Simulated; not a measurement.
The system is WAu.

```
W Au
1.0
     0.00000    2.74798    2.74798
     2.74798    0.00000    2.74798
     2.74798    2.74798    0.00000
W Au
1 1
Cartesian
  0.0000 0.0000 0.0000
  4.1220 4.1220 4.1220
```

The cell was built by a generator and needn't be a form met in nature.

Base run:

```yaml
Program: an electronic-structure code
Functional: r2SCAN
Potentials_or_basis: built-in PAW
Cutoff: "500 eV (not typed: the program's choice for these potentials)"
k_mesh: 8 × 8 × 8
Occupations: fermi-dirac, width 0.05 eV
Spin: no spin polarisation
```

Its results: band gap on the k mesh none (metal or under the smearing width); pressure 29.1 GPa.

Question: After a change of settings the same cell gave: band gap on the k mesh none (metal or under the smearing width); pressure 40.7 GPa. Which change was it?
A. functional from r2SCAN to BLYP; cutoff from 500 eV (not typed: the program's choice for these potentials) to 420 eV (not typed: the program's choice for these potentials)
B. functional from r2SCAN to revPBE; cutoff from 500 eV (not typed: the program's choice for these potentials) to 420 eV (not typed: the program's choice for these potentials)
C. k mesh from 8 × 8 × 8 to 6 × 6 × 6; spin from no spin polarisation to spin-orbit coupling, no magnetisation; potential files from those of the base run to others of the same set
D. functional from r2SCAN to RPBE; cutoff from 500 eV (not typed: the program's choice for these potentials) to 420 eV (not typed: the program's choice for these potentials)

Answer: A.

Caveats: the pressure on the cell as given is tens of GPa; spin-orbit coupling is left out, which moves the levels of the heavy elements; the PAW data sets come from PBE, with cores solved anew for the run's functional, which leaves a small shift of forces and pressure.

Runs at the PBE level aren't shown here.

Wall time of the runs with 2 atoms in the input: BLYP band structure, 4 s; RPBE band structure, 4.1 s; revPBE band structure, 4.1 s; r2SCAN band structure, 9.6 s; r2SCAN band structure with spin-orbit coupling, 38 s. They ran on 2 threads of Arm Neoverse V2. Launch command: `dft run input.yaml --threads 2 --pin off --max-ram 5632MiB --backend cpu --events-out ev --progress --plain --runs-dir out`. Each time covers all that its run computed. The hosts were shared, so the times are rough. The program was a development build.
